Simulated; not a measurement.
# In2BiSe2 (element-swapped structure): how the settings move a single-point run, part 2 of 2

Question: which choices in the input matter for In2BiSe2 (element-swapped structure)?

Reference level DFT PBE, plane waves, PAW, scalar-relativistic, no spin polarisation. The steps go on from the part before.

## (5) Changing settings: occupations.method tetrahedron_uncorrected, xc revpbe, width left out

File input.yaml:

```yaml
crystal:
  lattice:
    - [0.0, 7.502003, 0.0]
    - [7.502003, 0.0, 0.0]
    - [3.751001, 3.751001, -5.537906]
  atoms:
    - { symbol: Bi, position: [0.021, 0.021, 0.958] }
    - { symbol: Bi, position: [0.771, 0.271, 0.458] }
    - { symbol: In, position: [0.61, 0.41, 0.18] }
    - { symbol: In, position: [0.16, 0.46, 0.68] }
    - { symbol: In, position: [0.21, 0.41, 0.18] }
    - { symbol: In, position: [0.16, 0.86, 0.68] }
    - { symbol: Se, position: [0.95, 0.67, 0.66] }
    - { symbol: Se, position: [0.42, 0.64, 0.16] }
    - { symbol: Se, position: [0.39, 0.67, 0.66] }
    - { symbol: Se, position: [0.42, 0.2, 0.16] }
  symmetry: { tolerance: 0.0003 }
kpoints:
  mp_grid: { grid: [3, 3, 3], shift: [0, 0, 0] }
magnetization:
  spin_polarized: false
scf:
  occupations: { method: tetrahedron_uncorrected }
hamiltonian:
  pseudopotentials: { kind: paw }
  xc: revpbe
basis:
  ecutwfc: 420
output:
  forces: true
  stress: true
  eigenvalues: true
  write_density: true
  write_potential: true
  elf: true
  volumetric_format: npy
```

The run is started by

```
$ dft run input.yaml --threads 1 --pin off --max-ram 2560MiB --backend cpu --events-out ev --progress --plain --runs-dir out
```

What it wrote:

```text
Warning: RAYON_NUM_THREADS=1 ignored (pool sized by the plan → 1); use --threads N
band count auto-derived: 90 (N_el = 146.0; filled up to band 73; 88 by the electrons, moments and atoms)
Engine: dft, aarch64-unknown-linux-gnu
Pseudopotentials: kind: paw
Pseudopotential: Bi, paw, valence charge 15, recommended cutoff 420 eV (normal), Bi.paw
Pseudopotential: In, paw, valence charge 13, recommended cutoff 420 eV (normal), In.paw
Pseudopotential: Se, paw, valence charge 16, recommended cutoff 420 eV (normal), Se.paw
Functional definition: revPBE
  parameter kappa = 1.245
  parameter beta = 0.06672455060314922
  exchange = pbe_x(kappa = kappa, mu = beta*pi^2/3)
  correlation = pbe_c(beta = beta)
Crystal: 10 atoms, lattice volume = 311.674 Å³
Basis set: ecut = 420 eV, 6083 PW (Γ), exchange–correlation on 108×108×108 points (8 copies of the dense FFT grid, shifted against one another)
Bands: 90, of which v1, the nominal top of the filled ones, is band 73 counted from 1 (72 counted from 0)
Symmetry: 8 space group operations
Space group: I41md (ITA 109), of the structure as read, at distance tolerance 2.0e-3 Å
k-points: 6 of 27 (time reversal used)
Non-local potential: Bi, projectors of the file, l = 0: 2, l = 1: 2, l = 2: 2, l = 3: 2
Non-local potential: In, projectors of the file, l = 0: 2, l = 1: 2, l = 2: 2, l = 3: 2
Non-local potential: Se, projectors of the file, l = 0: 2, l = 1: 2, l = 2: 3, l = 3: 1
PAW form: soft (Blöchl's): semilocal exchange-correlation on the pseudo side does not see the compensation charge
PAW frozen core: Bi, regenerated for the run's functional, and the local potential with it (the file was generated under x = pbe(κ = 0.804, μ = 0.2195149727645171), c = pbe(β = 0.06672455060314922))
PAW frozen core: In, regenerated for the run's functional, and the local potential with it (the file was generated under x = pbe(κ = 0.804, μ = 0.2195149727645171), c = pbe(β = 0.06672455060314922))
PAW frozen core: Se, regenerated for the run's functional, and the local potential with it (the file was generated under x = pbe(κ = 0.804, μ = 0.2195149727645171), c = pbe(β = 0.06672455060314922))
PAW one-centre angular grid: Bi, 590 points (default); XC on 64 Gauss nodes
PAW one-centre angular grid: In, 590 points (default); XC on 64 Gauss nodes
PAW one-centre angular grid: Se, 590 points (default); XC on 64 Gauss nodes
Initial density: superposition of atomic densities (neutral atoms: chi_scale 0, normalization atom), corrected by the library's trained network
Initial wavefunctions: pseudopotential atomic-orbital guess
Functional: x = revpbe(κ = 1.245, μ = 0.2195149727645171), c = pbe(β = 0.06672455060314922)
SCF iter   1: F=—  HF=-69117.131189 eV  |F-HF|=—  |Δ(HF+E_count)|=         —  Δρ=2.92e-3  dr2=8.00e-2  ethr=1.77e-3  ⟨swp⟩=6.0  Hψ=2196  notcnv=0  defer=17
preconditioner: auto → Kerker (q_TF=auto, 2.404 Å⁻¹)  [metal: no gap  n_scr=64 (ndim 8)  ℏωp=21.7 eV  f_vac=0.124]
SCF iter   2: F=—  HF=-69117.121335 eV  |F-HF|=—  |Δ(HF+E_count)|=   9.85e-3  Δρ=1.99e-3  dr2=4.49e-2  ethr=5.48e-5  ⟨swp⟩=2.0  Hψ=664  notcnv=0  defer=57
SCF iter   3: F=—  HF=-69117.115275 eV  |F-HF|=—  |Δ(HF+E_count)|=   6.06e-3  Δρ=8.04e-4  dr2=9.10e-3  ethr=3.08e-5  ⟨swp⟩=2.0  Hψ=966  notcnv=0  defer=57
SCF iter   4: F=—  HF=-69117.112903 eV  |F-HF|=—  |Δ(HF+E_count)|=   2.37e-3  Δρ=5.69e-4  dr2=1.84e-3  ethr=6.23e-6  ⟨swp⟩=2.8  Hψ=981  notcnv=0  defer=57
SCF iter   5: F=—  HF=-69117.114034 eV  |F-HF|=—  |Δ(HF+E_count)|=   1.13e-3  Δρ=2.13e-4  dr2=3.35e-4  ethr=1.26e-6  ⟨swp⟩=2.3  Hψ=971  notcnv=0  defer=57
SCF iter   6: F=—  HF=-69117.114270 eV  |F-HF|=—  |Δ(HF+E_count)|=   2.35e-4  Δρ=9.90e-5  dr2=4.90e-5  ethr=2.30e-7  ⟨swp⟩=3.0  Hψ=1002  notcnv=0  defer=57
SCF iter   7: F=—  HF=-69117.114239 eV  |F-HF|=—  |Δ(HF+E_count)|=   3.03e-5  Δρ=3.29e-5  dr2=5.63e-6  ethr=3.35e-8  ⟨swp⟩=3.0  Hψ=1007  notcnv=0  defer=57
SCF iter   8: F=—  HF=-69117.114243 eV  |F-HF|=—  |Δ(HF+E_count)|=   3.50e-6  Δρ=1.38e-5  dr2=1.44e-6  ethr=3.86e-9  ⟨swp⟩=2.8  Hψ=987  notcnv=0  defer=57
SCF iter   9: F=—  HF=-69117.114245 eV  |F-HF|=—  |Δ(HF+E_count)|=   2.00e-6  Δρ=4.88e-6  dr2=1.83e-7  ethr=9.84e-10  ⟨swp⟩=3.0  Hψ=698  notcnv=0  defer=57
SCF iter  10: F=-69117.114245 eV  HF=-69117.114245 eV  |F-HF|=3.08e-8  |Δ(HF+E_count)|=   2.85e-7  Δρ=1.98e-6  dr2=2.75e-8  ethr=6.85e-11  ⟨swp⟩=13.8  Hψ=4071  notcnv=0
SCF 1 converged in 10 iterations: F = -69117.114245 eV  dr2 = 2.75e-8
SCF converged after 10 iterations
Free energy (F): -69117.114245 eV
Harris-Foulkes:  -69117.114245 eV  (|F-HF|=3.08e-8)
Internal energy: -69117.098079 eV  (E = F + TS)
E sigma→0 (E₀):  -69117.114245 eV
Entropy (-TS):   -0.016166 eV (-1.617 meV/atom)
Fermi energy:    7.414758 eV
--- Per-component energies (eV) ---
  E_band       = -2109.309111
  E_kinetic    = 2091.167028
  E_local      = -22245.592121  (includes V_loc(G=0)·N_el)
  E_nonlocal   = 196.629964
  E_hartree    = 9918.571167
  E_xc         = -1597.592904
  E_vxc        = -1096.083980  (∫ρ·V_xc dr)
  E_paw        = -45647.490057  (= ΣΔE_a)
  E_vpaw       = -892.567416  (= ΣTr[D̂ρ^β])
  E_aug_tail   = -0.003070  (compensation charges beyond the density's cutoff)
  E_ewald      = -11832.273765
  E_core_change = -0.514321  (= ΣΔE_core)
  E_smearing   = -0.016166  (= −TS)
  E_closure    = -0.000000  (closes the sum)
  Σ components = -69117.114245   (vs F -69117.114245, Δ=0.00e0)
--- Forces (eV/Å), atoms counted from 1 ---
  atom   1  Bi    -0.00000007    -0.00000007    -1.58608255
  atom   2  Bi    -0.00000007    -0.00000007    -1.58608255
  atom   3  In     0.00000001     7.57600143     0.31043007
  atom   4  In    -7.57600140     0.00000001     0.31043076
  atom   5  In     0.00000001    -7.57600140     0.31043076
  atom   6  In     7.57600143     0.00000001     0.31043007
  atom   7  Se     0.00000002    -9.40989227     0.48262569
  atom   8  Se     9.40989231     0.00000002     0.48262484
  atom   9  Se     0.00000002     9.40989231     0.48262484
  atom  10  Se    -9.40989227     0.00000002     0.48262569
  max |Σ_I F_I| component: 5.76e-5 eV/Å
--- Stress (GPa, compression-positive) ---
       32.341449      -0.000000      -0.000001
       -0.000000      32.341449      -0.000001
       -0.000001      -0.000001       4.212065
  P = ⅓ Tr σ = 22.9650 GPa (229.650 kbar)
--- Band table (eV; the first three rows and the last of 6) ---
  k-point 0: bands = ["-40.0598", "-40.0598", "-40.0598", "-40.0598", "-40.0438", "-40.0438", "-40.0419", "-40.0419", "-39.9985", "-39.9982", "-39.9982", "-39.9980", "-39.9620", "-39.9620", "-39.9606", "-39.9606", "-39.9574", "-39.9570", "-39.9565", "-39.9565", "-14.8608", "-14.8579", "-14.8270", "-14.8251", "-14.7949", "-14.7949", "-14.7584", "-14.7584", "-14.7260", "-14.7238", "-8.9071", "-8.9071", "-8.6117", "-8.5098", "-7.7033", "-7.6983", "-7.6960", "-7.6846", "-7.6277", "-7.5443", "-7.5443", "-7.5358", "-7.4466", "-7.4466", "-7.4146", "-7.3438", "-7.3438", "-7.3309", "-7.2543", "-7.2543", "-6.5116", "-5.5641", "-4.3385", "-4.3385", "-2.9438", "-2.6091", "0.9757", "0.9757", "1.2612", "2.1693", "3.0833", "3.2248", "4.6789", "5.0749", "5.1397", "5.1397", "5.2556", "5.8137", "5.8137", "6.1270", "6.1270", "6.9304", "7.6029", "7.6029", "9.2939", "9.6994", "9.6994", "9.9805", "10.5534", "11.3696", "12.6646", "12.6646", "13.1548", "13.1548", "13.2070", "13.2532", "13.3043", "13.7230", "13.8285", "13.8285"]
  k-point 1: bands = ["-40.0598", "-40.0598", "-40.0598", "-40.0598", "-40.0438", "-40.0438", "-40.0419", "-40.0419", "-39.9984", "-39.9982", "-39.9982", "-39.9981", "-39.9620", "-39.9620", "-39.9606", "-39.9606", "-39.9573", "-39.9571", "-39.9565", "-39.9565", "-14.8601", "-14.8587", "-14.8265", "-14.8256", "-14.7950", "-14.7950", "-14.7584", "-14.7584", "-14.7254", "-14.7244", "-8.9055", "-8.9055", "-8.5880", "-8.5373", "-7.7047", "-7.7033", "-7.6937", "-7.6869", "-7.5994", "-7.5557", "-7.5489", "-7.5489", "-7.4344", "-7.4344", "-7.3956", "-7.3536", "-7.3504", "-7.3504", "-7.2575", "-7.2575", "-6.2988", "-5.8307", "-4.3519", "-4.3519", "-2.8949", "-2.7197", "1.0832", "1.0832", "1.7746", "2.2545", "3.1072", "3.5368", "4.2490", "4.2532", "5.0227", "5.0227", "5.7325", "5.7325", "5.9101", "6.0231", "6.1950", "6.1950", "7.3153", "7.3153", "10.0047", "10.2826", "10.4269", "10.4269", "10.7294", "11.3210", "12.1455", "12.1455", "12.6761", "12.6761", "12.7349", "13.1131", "13.2230", "13.2767", "13.7903", "13.7903"]
  k-point 2: bands = ["-40.0598", "-40.0598", "-40.0598", "-40.0598", "-40.0438", "-40.0438", "-40.0420", "-40.0419", "-39.9984", "-39.9982", "-39.9982", "-39.9980", "-39.9620", "-39.9620", "-39.9607", "-39.9606", "-39.9573", "-39.9570", "-39.9565", "-39.9565", "-14.8602", "-14.8584", "-14.8267", "-14.8254", "-14.7953", "-14.7949", "-14.7585", "-14.7584", "-14.7256", "-14.7242", "-8.9094", "-8.9045", "-8.5886", "-8.5175", "-7.7052", "-7.6977", "-7.6881", "-7.6697", "-7.6079", "-7.5518", "-7.5462", "-7.5330", "-7.4430", "-7.4417", "-7.4006", "-7.3914", "-7.3526", "-7.3394", "-7.2689", "-7.2554", "-6.3729", "-5.7565", "-4.3387", "-4.3384", "-2.9505", "-2.6974", "1.0174", "1.2169", "1.7010", "2.3170", "3.0982", "3.3265", "4.2416", "4.2892", "4.8924", "5.2821", "5.4862", "5.7759", "5.8132", "6.1272", "6.2715", "6.5908", "7.3236", "7.5315", "9.8054", "9.9490", "10.2102", "10.2987", "10.8030", "11.0543", "11.3693", "12.1167", "12.5586", "12.5805", "13.2257", "13.3397", "13.7502", "13.8165", "14.0268", "14.2571"]
  k-point 5: bands = ["-40.0598", "-40.0598", "-40.0598", "-40.0598", "-40.0438", "-40.0438", "-40.0420", "-40.0420", "-39.9984", "-39.9983", "-39.9981", "-39.9980", "-39.9620", "-39.9620", "-39.9607", "-39.9607", "-39.9573", "-39.9571", "-39.9565", "-39.9565", "-14.8599", "-14.8586", "-14.8265", "-14.8256", "-14.7953", "-14.7953", "-14.7584", "-14.7584", "-14.7254", "-14.7244", "-8.9078", "-8.9074", "-8.5719", "-8.5174", "-7.6983", "-7.6916", "-7.6745", "-7.6708", "-7.5976", "-7.5609", "-7.5416", "-7.5260", "-7.4450", "-7.4406", "-7.4046", "-7.3967", "-7.3774", "-7.3499", "-7.2688", "-7.2685", "-6.3093", "-5.8432", "-4.3346", "-4.3254", "-2.9597", "-2.7734", "1.1554", "1.4198", "1.8365", "2.2340", "3.3368", "3.3686", "3.9069", "4.2738", "4.6941", "4.9007", "5.5732", "5.6428", "5.9099", "6.1670", "6.1694", "6.8855", "7.0600", "7.6647", "9.5683", "9.9791", "10.2009", "10.4962", "10.8786", "11.0221", "11.6320", "12.0609", "12.4496", "12.4596", "12.8749", "13.5322", "13.8809", "13.9399", "14.1605", "14.3189"]
```

Wall time 22 s (1 thread of Arm Neoverse V2, shared host); peak memory 0.57 GiB.

After a change of functional the difference of the totals has no physical meaning; the pressure goes from 21.7 to 23.0 GPa and the largest force goes from 9.27 to 9.42 eV/Å. The smearing changed too.

## (6) A run with other settings

File input.yaml:

```yaml
crystal:
  lattice:
    - [0.0, 7.502003, 0.0]
    - [7.502003, 0.0, 0.0]
    - [3.751001, 3.751001, -5.537906]
  atoms:
    - { symbol: Bi, position: [0.021, 0.021, 0.958] }
    - { symbol: Bi, position: [0.771, 0.271, 0.458] }
    - { symbol: In, position: [0.61, 0.41, 0.18] }
    - { symbol: In, position: [0.16, 0.46, 0.68] }
    - { symbol: In, position: [0.21, 0.41, 0.18] }
    - { symbol: In, position: [0.16, 0.86, 0.68] }
    - { symbol: Se, position: [0.95, 0.67, 0.66] }
    - { symbol: Se, position: [0.42, 0.64, 0.16] }
    - { symbol: Se, position: [0.39, 0.67, 0.66] }
    - { symbol: Se, position: [0.42, 0.2, 0.16] }
  symmetry: { tolerance: 0.0003 }
kpoints:
  mp_grid: { grid: [3, 3, 3], shift: [0, 0, 0] }
magnetization:
  spin_polarized: false
scf:
  occupations: { method: cold, width: 0.2609 }
hamiltonian:
  pseudopotentials: { kind: nc }
  xc: pbe
basis:
  ecutwfc: 420
  xc_grid: 3
output:
  forces: true
  stress: true
  eigenvalues: true
total_charge: 1
```

The run is started by

```
$ dft run input.yaml --threads 1 --pin off --max-ram 2560MiB --backend cpu --events-out ev --progress --plain --runs-dir out
```

What it wrote (excerpt; [...] marks lines left out):

```text
Warning: basis.ecutwfc = 420 eV is below the records' recommended 1170.089609 eV, and the density's cutoff is lower with it unless basis.ecutrho_ratio is high enough to keep the records' density cutoff: compare with a run at a higher cutoff
Warning: RAYON_NUM_THREADS=1 ignored (pool sized by the plan → 1); use --threads N
[...]
Pseudopotentials: kind: nc
Pseudopotential: Bi, nc, valence charge 15, recommended cutoff 897.975746 eV (normal), Bi.nc.paw
Pseudopotential: In, nc, valence charge 13, recommended cutoff 952.398519 eV (normal), In.nc.paw
Pseudopotential: Se, nc, valence charge 16, recommended cutoff 1170.089609 eV (normal), Se.nc.paw
Functional definition: PBE
[...]
Crystal: 10 atoms, lattice volume = 311.674 Å³
Basis set: ecut = 420 eV, 6083 PW (Γ), exchange–correlation on 162×162×162 points (27 copies of the dense FFT grid, shifted against one another)
Bands: 87, of which v1, the nominal top of the filled ones, is band 73 counted from 1 (72 counted from 0)
Symmetry: 8 space group operations
[...]
SCF converged after 12 iterations
Stability not checked: this state was not tested for a lower state beside it, because cold or Methfessel-Paxton smearing, or corrected tetrahedra, fill the levels in a way that the test cannot read (fill_not_monotonic; see scf.lower_state_search)
Free energy (F): -24679.512674 eV
[...]
E sigma→0 (E₀):  -24679.486239 eV
Entropy (-TS):   -0.079304 eV (-7.930 meV/atom)
Fermi energy:    7.336385 eV
[...]
--- Forces (eV/Å), atoms counted from 1 ---
  atom   1  Bi    -0.00000007    -0.00000007    -1.63799993
  atom   2  Bi    -0.00000007    -0.00000007    -1.63799993
  atom   3  In     0.00000003     7.07222465     0.56613120
  atom   4  In    -7.07222460     0.00000003     0.56613183
  atom   5  In     0.00000003    -7.07222460     0.56613183
  atom   6  In     7.07222465     0.00000003     0.56613120
  atom   7  Se     0.00000001    -8.70798363     0.25265520
  atom   8  Se     8.70798365     0.00000001     0.25265442
[...]
--- Stress (GPa, compression-positive) ---
       28.528969      -0.000000      -0.000001
       -0.000000      28.528969      -0.000001
       -0.000001      -0.000001       1.192599
  P = ⅓ Tr σ = 19.4168 GPa (194.168 kbar)
--- Band table (eV; the first three rows and the last of 6) ---
[...]
```

Wall time 34 s (1 thread of Arm Neoverse V2, shared host); peak memory 0.54 GiB.

## (7) A look at that input

This run ends as converged, with warnings (cutoff below recommended). Its log warns: «basis.ecutwfc = 420 eV is below the records' recommended 1170.089609 eV ...»

Look at the input: total_charge is 1. With this charge the calculation describes a differently charged system.

To undo it: delete total_charge (the default then holds).

Total energies don't compare across a change of potentials and charge; the pressure goes from 21.7 to 19.4 GPa and the largest force goes from 9.27 to 8.71 eV/Å. The numerical grids changed too. The cutoff is far under what these potentials recommend, so these values carry a basis error that can be large.

## (8) Comparison

The summary covers parts 1 to 2.

```
                                                                     run     ending   energy change  pressure (GPa)  gap (eV)  force (eV/Å)  cycles  time
                                                               reference  converged               0            21.7      0.00          9.27       9  26 s
                                               1: mp_grid.grid [4, 4, 4]  converged   +0.5 meV/atom            21.7      0.00          9.26       9  50 s
                                        2: mp_grid.shift [0.5, 0.5, 0.5]  converged   +1.4 meV/atom            21.7      0.00          9.25       9  24 s
3: occupations.method tetrahedron_uncorrected, xc revpbe, width left out  converged  not comparable            23.0      0.00          9.42      10  22 s
                  4: pseudopotentials.kind nc, xc_grid 3, total_charge 1  converged  not comparable            19.4      0.00          8.71      12  34 s
```

Times don't compare one to one where runs were asked for different outputs or read a saved state (see the inputs); cycles may leave out searches for a lower state.

Residual by cycle in the longest SCF loop of each run; runs are numbered as in the table. The quantity is the density residual dr2, in eV.

```
cycle  reference    run 1    run 2    run 3    run 4
    1     0.0644   0.0615   0.0592     0.08      205
    2     0.0185   0.0183   0.0184   0.0449     10.4
    3    0.00716  0.00713  0.00739   0.0091     1.05
    4    0.00135  0.00144  0.00152  0.00184   0.0334
    5     1.7e-4   1.8e-4   2.0e-4   3.4e-4   0.0143
    6     4.0e-5   4.6e-5   4.9e-5   4.9e-5  0.00317
    7     1.6e-6   1.7e-6   2.1e-6   5.6e-6   4.3e-4
    8     2.7e-7   2.9e-7   3.0e-7   1.4e-6   6.8e-5
    9     1.4e-8   1.6e-8   2.1e-8   1.8e-7   1.1e-5
   10          -        -        -   2.8e-8   1.4e-6
   11          -        -        -        -   1.4e-7
   12          -        -        -        -   6.2e-9
```

What this shows: Of the converged runs whose energies compare with the reference's, «mp_grid.shift [0.5, 0.5, 0.5]» moves the energy most (+1.4 meV/atom) and «mp_grid.grid [4, 4, 4]» least (+0.5 meV/atom). Semilocal functionals close small gaps, so the missing gap need not be the real solid's. Run 4 ran under the cutoff that the potentials recommend, as the log warns, so basis error is mixed into its values, and swamps them where the cutoff is far short. The structure is not at rest: the sound run finds 22 GPa, so these are no properties of the relaxed crystal. 

Caveats on the reference run: the structure is made up and not relaxed.
